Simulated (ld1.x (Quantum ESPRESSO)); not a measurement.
# Pseudopotential generation for praseodymium: PAW, PBEsol

Do these settings give a usable potential? It is generated, then checked for transferability, scattering, ghosts and hardness.

Method: ld1.x (Quantum ESPRESSO) 7.5, PBEsol, scalar-relativistic.

## (1) Settings

The settings as typed:

| Item | Value |
| --- | --- |
| element | praseodymium (Pr, Z = 59) |
| type | PAW |
| frozen core | [Kr] 4d10 |
| valence charge | 13 |
| reference configuration | 4f2 5s2 5p6 5d1 6s2 6p0 |
| partial waves | 5s (bound): rcut 2.00, rcutus 2.60 bohr; 6s (bound): rcut 2.00, rcutus 2.60 bohr; 5p (bound): rcut 3.15, rcutus 3.60 bohr; 6p (bound, empty): rcut 3.15, rcutus 3.60 bohr; 5d (bound): rcut 2.95, rcutus 3.90 bohr; 5d channel at 1.4 Ry: rcut 2.95, rcutus 3.90 bohr; 4f (bound): rcut 1.55, rcutus 1.75 bohr; 4f channel at 1.8 Ry: rcut 1.55, rcutus 1.75 bohr |
| local potential | all-electron potential smoothed inside 2.00 bohr (lloc = -1) |
| core correction | Bessel-smoothed model core inside 1.35 bohr |
| augmentation charge | GAUSS, radius 1.65 bohr |

## (2) Generating the potential

Pr.in reads:

```
 &input
   title='Pr', zed=59., rel=1, dft='PBESOL', iswitch=3,
   config='[Xe] 4f2 5d1 6s2 6p0',
   nld=4, rlderiv=4.25, eminld=-5.0, emaxld=5.0, deld=0.02
 /
 &inputp
   pseudotype=3, lpaw=.true., tm=.true., lloc=-1, rcloc=2.00,
   nlcc=.true., new_core_ps=.true., rcore=1.35,
   which_augfun='GAUSS', rmatch_augfun=1.65,
   file_pseudopw='Pr.UPF', file_wfcaegen='ae.wfc', file_wfcncgen='nc.wfc', file_beta='beta', file_chi='chi', file_wfcusgen='us.wfc'
 /
8
5S  1  0   2.00   0.00  2.00  2.60  0.0
6S  2  0   2.00   0.00  2.00  2.60  0.0
5P  2  1   6.00   0.00  3.15  3.60  0.0
6P  3  1   0.00   0.00  3.15  3.60  0.0
5D  3  2   1.00   0.00  2.95  3.90  0.0
5D  3  2   0.00   1.40  2.95  3.90  0.0
4F  4  3   2.00   0.00  1.55  1.75  0.0
4F  4  3   0.00   1.80  1.55  1.75  0.0
 &test
   configts(1)='4f2 5s2 5p6 5d1 6s2 6p0'
 /
```

Launch:

```bash
$ ld1.x < Pr.in > Pr.out
```

Output in Pr.out (without the banner and most projector matrices):

```text
     Program LD1 v.7.5
     --------------------------- All-electron run ----------------------------

     Pr
     scalar relativistic calculation

     atomic number is 59.00
     dft =PBESOL   lsd =0 sic =0 latt =0  beta=0.20 tr2=1.0E-14
     Exchange-correlation= PBESOL
                           (   1   4  10   8   0   0   0)
     mesh =1255 r(mesh) =  99.23220 a.u. xmin = -7.00 dx = 0.01250
     1 Ry =  13.60569312 eV, c = 137.03599908

     n l     nl                  e(Ry)          e(Ha)          e(eV)
     1 0     1S 1( 2.00)     -3072.5878     -1536.2939    -41804.6861
     2 0     2S 1( 2.00)      -494.7296      -247.3648     -6731.1386
     2 1     2P 1( 6.00)      -442.7642      -221.3821     -6024.1139
     3 0     3S 1( 2.00)      -107.1573       -53.5786     -1457.9491
     3 1     3P 1( 6.00)       -90.7018       -45.3509     -1234.0608
     4 0     4S 1( 2.00)       -21.6810       -10.8405      -294.9855
     4 1     4P 1( 6.00)       -16.2924        -8.1462      -221.6695
     3 2     3D 1(10.00)       -67.5859       -33.7930      -919.5533
     5 0     5S 1( 2.00)        -3.1009        -1.5505       -42.1904
     5 1     5P 1( 6.00)        -1.7620        -0.8810       -23.9738
     4 2     4D 1(10.00)        -8.5832        -4.2916      -116.7809
     4 3     4F 1( 2.00)        -0.4598        -0.2299        -6.2557
     5 2     5D 1( 1.00)        -0.2217        -0.1108        -3.0158
     6 0     6S 1( 2.00)        -0.2817        -0.1408        -3.8322
     6 1     6P 1( 0.00)        -0.0978        -0.0489        -1.3302

     final scf error:  5.8E-15 reached in  29 iterations

     Etot =  -18467.706624 Ry,   -9233.853312 Ha, -251265.949013 eV

     Ekin =   19613.967729 Ry,    9806.983865 Ha,  266861.625847 eV
     Encl =  -44788.216725 Ry,  -22394.108363 Ha, -609374.732292 eV
     Eh   =    7130.497037 Ry,    3565.248518 Ha,   97015.354495 eV
     Exc  =    -423.954665 Ry,    -211.977332 Ha,   -5768.197064 eV

     normalization and overlap integrals

     s(1S/1S) =  1.000000  <r> =   0.0241  <r2> =    0.0008  r(max) =   0.0153
     s(2S/2S) =  1.000000  <r> =   0.1031  <r2> =    0.0125  r(max) =   0.0872
     s(2P/2P) =  1.000000  <r> =   0.0906  <r2> =    0.0100  r(max) =   0.0705
     s(3S/3S) =  1.000000  <r> =   0.2725  <r2> =    0.0848  r(max) =   0.2491
     s(3P/3P) =  1.000000  <r> =   0.2706  <r2> =    0.0849  r(max) =   0.2429
     s(4S/4S) =  1.000000  <r> =   0.6215  <r2> =    0.4358  r(max) =   0.5755
     s(4P/4P) =  1.000000  <r> =   0.6579  <r2> =    0.4920  r(max) =   0.6050
     s(3D/3D) =  1.000000  <r> =   0.2476  <r2> =    0.0722  r(max) =   0.2014
     s(5S/5S) =  1.000000  <r> =   1.4807  <r2> =    2.4636  r(max) =   1.3297
     s(5P/5P) =  1.000000  <r> =   1.7200  <r2> =    3.3558  r(max) =   1.5068
     s(4D/4D) =  1.000000  <r> =   0.7232  <r2> =    0.6065  r(max) =   0.6360
     s(4F/4F) =  1.000000  <r> =   1.0469  <r2> =    1.4524  r(max) =   0.6770
     s(5D/5D) =  1.000000  <r> =   2.9141  <r2> =   10.3059  r(max) =   2.1116
     s(6S/6S) =  1.000000  <r> =   4.2569  <r2> =   20.5123  r(max) =   3.6600
     s(6P/6P) =  1.000000  <r> =   5.7971  <r2> =   38.6020  r(max) =   4.8185

     ------------------------ End of All-electron run ------------------------

     --------------------- Generating PAW atomic setup --------------------

      Generating local potential from pseudized AE potential:
      Matching radius rcloc =   2.0000

      Local pseudo, rcloc= 2.009 Estimated cut-off energy=     6.20 Ry

      Computing core charge for nlcc:

       r > 1.36 : true rho core
      Core charge pseudized with two Bessel functions
      Integrated core pseudo-charge :  10.05
      Wfc-us  5S rcutus= 2.579  Estimated cut-off energy=     8.51 Ry
      Wfc-us  6S rcutus= 2.579  Estimated cut-off energy=    17.27 Ry
      Wfc-us  5P rcutus= 3.570  Estimated cut-off energy=     7.04 Ry
      Wfc-us  6P rcutus= 3.570  Estimated cut-off energy=    13.18 Ry
      Wfc-us  5D rcutus= 3.945  Estimated cut-off energy=     7.52 Ry
      Wfc-us  5D rcutus= 3.945  Estimated cut-off energy=     7.45 Ry
      Wfc-us  4F rcutus= 1.729  Estimated cut-off energy=    53.38 Ry
      Wfc-us  4F rcutus= 1.729  Estimated cut-off energy=    45.69 Ry

     Required augmentation: GAUSS   radius:    1.650000
     Message from routine us2paw:
     GAUSS augmentation functions are ususally harder than BESSEL; use BESSEL instead unless you have discontinuity in local potential

     Estimated PAW energy = -500.940139 Ryd

     The PAW screened D coefficients
     5.46431     3.97196     0.00000     0.00000     0.00000     0.00000
     0.00000     0.00000
     3.97196     2.39276     0.00000     0.00000     0.00000     0.00000
     0.00000     0.00000
     0.00000     0.00000    -1.00480     1.05652     0.00000     0.00000
     0.00000     0.00000
     0.00000     0.00000     1.05652     1.66760     0.00000     0.00000
     0.00000     0.00000
     0.00000     0.00000     0.00000     0.00000    -0.09363     0.02459
     0.00000     0.00000
     0.00000     0.00000     0.00000     0.00000     0.02459     0.21410
     0.00000     0.00000
     0.00000     0.00000     0.00000     0.00000     0.00000     0.00000
    -1.79198    -0.12642
     0.00000     0.00000     0.00000     0.00000     0.00000     0.00000
    -0.12642     0.43153

     The PAW descreened D coefficients (US)
     2.32215    -0.27020     0.00000     0.00000     0.00000     0.00000
     0.00000     0.00000
    -0.27020    -0.67833     0.00000     0.00000     0.00000     0.00000
     0.00000     0.00000
     0.00000     0.00000     8.83196    -2.68461     0.00000     0.00000
     0.00000     0.00000
     0.00000     0.00000    -2.68461    -6.04012     0.00000     0.00000
     0.00000     0.00000
     0.00000     0.00000     0.00000     0.00000     4.85624     3.66053
     0.00000     0.00000
     0.00000     0.00000     0.00000     0.00000     3.66053     1.58662
     0.00000     0.00000
     0.00000     0.00000     0.00000     0.00000     0.00000     0.00000
     7.08262     4.97007
     0.00000     0.00000     0.00000     0.00000     0.00000     0.00000
     4.97007     3.41762

     ------------------- End of pseudopotential generation -------------------

     [... the all-electron block is printed once more ...]


     Computing logarithmic derivative in   4.22590
     Computing logarithmic derivative in   4.22590
     Computing the partial wave expansion
     R is outside the sphere for l=    0 j= 0.00
     R is outside the sphere for l=    0 j= 0.00
     R is outside the sphere for l=    1 j= 0.00
     R is outside the sphere for l=    1 j= 0.00
     R is outside the sphere for l=    2 j= 0.00
     R is outside the sphere for l=    2 j= 0.00
     R is outside the sphere for l=    3 j= 0.00
     R is outside the sphere for l=    3 j= 0.00

     ---------------------- Testing the pseudopotential ----------------------

     Pr
     scalar relativistic calculation

     atomic number is 59.00   valence charge is 13.00
     dft = SLA  PW   PSX  PSC   lsd =0 sic =0 latt =0  beta=0.20 tr2=1.0E-14
     mesh =1255 r(mesh) =  99.23220 xmin = -7.00 dx = 0.01250

     n l     nl             e AE (Ry)        e PS (Ry)    De AE-PS (Ry)
     4 3     4F   1( 2.00)       -0.45978       -0.45980        0.00002
     1 0     5S   1( 2.00)       -3.10094       -3.10094        0.00000
     2 1     5P   1( 6.00)       -1.76204       -1.76204        0.00000
     3 2     5D   1( 1.00)       -0.22166       -0.22165       -0.00000
     2 0     6S   1( 2.00)       -0.28166       -0.28166       -0.00000
     3 1     6P   1( 0.00)       -0.09776       -0.09776       -0.00000

     eps = 3.0E-15  iter = 14

     Etot =  -18467.706624 Ry,   -9233.853312 Ha, -251265.949013 eV
     Etotps =  -500.940138 Ry,    -250.470069 Ha,   -6815.637790 eV

     Ekin =     174.778232 Ry,      87.389116 Ha,    2377.978994 eV
     Encl =    -330.937830 Ry,    -165.468915 Ha,   -4502.638559 eV
     Ehrt =      79.174029 Ry,      39.587014 Ha,    1077.217540 eV
     Ecxc =    -423.954569 Ry,    -211.977285 Ha,   -5768.195764 eV
     (Ecc =     -19.635541 Ry,      -9.817770 Ha,    -267.155144 eV)

     ---------------------- End of pseudopotential test ----------------------
```

It took 4.9 s on 1 thread, shared host. (Generation and the later configuration tests together.)

Partial waves on a coarse radial grid (AE all-electron, PS pseudo):

| r (bohr) | 6p AE | 6p PS | 4f AE | 4f PS |
| --- | --- | --- | --- | --- |
| 0.195 | 0.0781 | 0.0381 | 0.2449 | 0.0025 |
| 0.390 | -0.0735 | 0.1447 | 0.7345 | 0.0351 |
| 0.585 | -0.1026 | 0.2984 | 0.9594 | 0.1410 |
| 0.780 | 0.0065 | 0.4685 | 0.9615 | 0.3207 |
| 0.975 | 0.1193 | 0.6217 | 0.8691 | 0.5087 |
| 1.170 | 0.1837 | 0.7284 | 0.7521 | 0.6185 |
| 1.365 | 0.1966 | 0.7688 | 0.6381 | 0.6142 |
| 1.560 | 0.1705 | 0.7362 | 0.5358 | 0.5355 |
| 1.755 | 0.1196 | 0.6371 | 0.4475 | 0.4475 |
| 1.950 | 0.0558 | 0.4891 | 0.3729 | 0.3729 |
| 2.145 | -0.0128 | 0.3158 | 0.3106 | 0.3106 |
| 2.340 | -0.0808 | 0.1414 | 0.2590 | 0.2590 |
| 2.535 | -0.1450 | -0.0144 | 0.2165 | 0.2165 |
| 2.730 | -0.2037 | -0.1399 | 0.1814 | 0.1814 |
| 2.925 | -0.2562 | -0.2324 | 0.1526 | 0.1526 |
| 3.120 | -0.3023 | -0.2966 | 0.1288 | 0.1288 |
| 3.315 | -0.3420 | -0.3415 | 0.1091 | 0.1091 |
| 3.510 | -0.3754 | -0.3754 | 0.0927 | 0.0927 |
| 3.705 | -0.4030 | -0.4030 | 0.0789 | 0.0789 |
| 3.900 | -0.4250 | -0.4250 | 0.0674 | 0.0674 |
| 4.095 | -0.4418 | -0.4418 | 0.0577 | 0.0577 |
| 4.290 | -0.4539 | -0.4539 | 0.0495 | 0.0495 |
| 4.485 | -0.4617 | -0.4617 | 0.0425 | 0.0425 |
| 4.680 | -0.4656 | -0.4656 | 0.0365 | 0.0365 |
| 4.875 | -0.4660 | -0.4660 | 0.0314 | 0.0314 |
| 5.070 | -0.4634 | -0.4634 | 0.0270 | 0.0270 |

## (3) Configuration tests

Pr.test.in reads:

```
 &input
   title='Pr', zed=59., rel=1, dft='PBESOL', iswitch=2,
   config='[Xe] 4f2 5d1 6s2 6p0'
 /
 &test
   file_pseudo='Pr.UPF', nconf=8,
   configts(1)='4f2 5s2 5p6 5d1 6s2 6p0',
   configts(2)='4f3 5s2 5p6 5d0 6s2 6p0',
   configts(3)='4f3 5s2 5p6 5d0 6s1 6p0',
   configts(4)='4f3 5s2 5p6 5d0 6s0 6p0',
   configts(5)='4f3 5s2 5p6 5d0 6s0 6p1',
   configts(6)='4f3 5s2 5p5 5d0 6s2 6p0',
   configts(7)='4f3 5s2 5p6 5d1 6s0 6p0',
   configts(8)='4f3 5s2 5p6 5d1 6s1 6p0'
 /
```

Launch:

```bash
$ ld1.x < Pr.test.in > Pr.test.out
```

Pr.test.out, the pseudopotential blocks:

```text
     ---------------------- Testing the pseudopotential ----------------------

     Pr
     scalar relativistic calculation

     atomic number is 59.00   valence charge is 13.00
     dft =SLA  PW   PSX  PSC   lsd =0 sic =0 latt =0  beta=0.20 tr2=1.0E-14
     mesh =1255 r(mesh) =  99.23220 xmin = -7.00 dx = 0.01250

     n l     nl             e AE (Ry)        e PS (Ry)    De AE-PS (Ry)
     4 3     4F   1( 2.00)       -0.45978       -0.45980        0.00002
     1 0     5S   1( 2.00)       -3.10094       -3.10094        0.00000
     2 1     5P   1( 6.00)       -1.76204       -1.76204        0.00000
     3 2     5D   1( 1.00)       -0.22166       -0.22165       -0.00000
     2 0     6S   1( 2.00)       -0.28166       -0.28166       -0.00000
     3 1     6P   1( 0.00)       -0.09776       -0.09776       -0.00000

     eps = 7.3E-15  iter = 21

     Etot =  -18467.706624 Ry,   -9233.853312 Ha, -251265.949013 eV
     Etotps =  -500.940139 Ry,    -250.470069 Ha,   -6815.637802 eV

     Ekin =     174.778220 Ry,      87.389110 Ha,    2377.978825 eV
     Encl =    -330.937818 Ry,    -165.468909 Ha,   -4502.638397 eV
     Ehrt =      79.174028 Ry,      39.587014 Ha,    1077.217526 eV
     Ecxc =    -423.954568 Ry,    -211.977284 Ha,   -5768.195756 eV
     (Ecc =     -19.635541 Ry,      -9.817770 Ha,    -267.155144 eV)

     ---------------------- End of pseudopotential test ----------------------
```

7 tests gave no usable energy difference (4f3 5s2 5p6 5d0 6s2 6p0; 4f3 5s2 5p6 5d0 6s1 6p0; 4f3 5s2 5p6 5d0 6s0 6p0; 4f3 5s2 5p6 5d0 6s0 6p1; others); the test run stopped with "negative rho".

## (4) Logarithmic derivatives

Taken from the files of the generation run. The phase is arctan(r·u′/u) with u = r·R, unwrapped, with energies in Ry. A pole is an energy at which the radial function vanishes at the test radius. The pseudo phase is shifted by a multiple of π to meet the all-electron one at the reference energy. Levels narrower than the energy grid can be missing from the poles. Left out: p, where the overlap operator is not positive , so their phases aren't trusted. The last column is the largest difference on the grid between −1 and +1 Ry.

```tsv
channel	radius (bohr)	reference (Ry)	poles AE	poles PS	window around the reference with phases within 0.05 rad (Ry)	largest difference near zero (rad)
s	4.23	-0.28	-3.10, 0.44, 3.91	-3.10, 0.44, 3.95	the whole range	0.001
d	4.23	-0.22	-0.04, 2.34	-0.04, 2.29	below 3.0	0.018
f	4.23	-0.46	-0.45, 1.57, 4.29	-0.45, 1.57, 4.33	the whole range	0.002
```

Phases (rad) along the scan:

| E (Ry) | d AE | d PS | s AE | s PS |
| --- | --- | --- | --- | --- |
| -5.00 | 1.464 | 1.464 | 1.459 | 1.459 |
| -4.48 | 1.458 | 1.457 | 1.452 | 1.452 |
| -3.96 | 1.450 | 1.450 | 1.443 | 1.443 |
| -3.44 | 1.441 | 1.441 | 1.431 | 1.431 |
| -2.92 | 1.429 | 1.429 | -1.720 | -1.720 |
| -2.40 | 1.414 | 1.413 | -1.742 | -1.742 |
| -1.88 | 1.391 | 1.391 | -1.774 | -1.774 |
| -1.36 | 1.355 | 1.354 | -1.831 | -1.831 |
| -0.84 | 1.274 | 1.272 | -1.986 | -1.986 |
| -0.32 | 0.272 | 0.269 | -3.445 | -3.445 |
| 0.20 | -1.754 | -1.757 | -4.617 | -4.617 |
| 0.72 | -2.217 | -2.229 | -4.786 | -4.786 |
| 1.24 | -4.222 | -4.223 | -4.927 | -4.926 |
| 1.76 | -4.594 | -4.595 | -5.399 | -5.385 |
| 2.28 | -4.703 | -4.710 | -7.390 | -7.375 |
| 2.80 | -4.777 | -4.803 | -7.705 | -7.700 |
| 3.32 | -4.873 | -5.028 | -7.797 | -7.793 |
| 3.84 | -5.188 | -7.413 | -7.848 | -7.845 |
| 4.36 | -7.332 | -7.750 | -7.890 | -7.885 |
| 4.88 | -7.698 | -7.828 | -7.936 | -7.929 |

## (5) Cutoff and ghost test in a Bessel basis

A separate test, outside the generator: the pseudo-atom's Hamiltonian at the reference potential is diagonalised in spherical Bessel functions j_l(qr) that vanish at 20 bohr, with q² up to the cutoff.

No cutoffs are read. The overlap operator is not positive in p (lowest eigenvalue -0.591), so the test is not defined there. The ghost test is not conclusive.

## (6) Results

```
                                                quantity                        value
                                                 cutoffs               not determined
                                            bound ghosts               not determined
                                     configuration tests  no usable energy difference
largest phase difference near zero energy, channels read                    0.018 rad
         lowest eigenvalue of the overlap (Bessel basis)                   -0.591 (p)
```

**Reading.** The overlap operator is not positive definite in p, so a plane-wave run would break down once the basis is large enough. The test run broke off, so later configurations gave nothing; no test gave an energy difference. No cutoffs are read. Ghosts could not be judged. Near zero energy the phases of the channels with partial waves that could be evaluated agree within 0.018 rad. These are tests on the free atom; a crystal test is still owed.
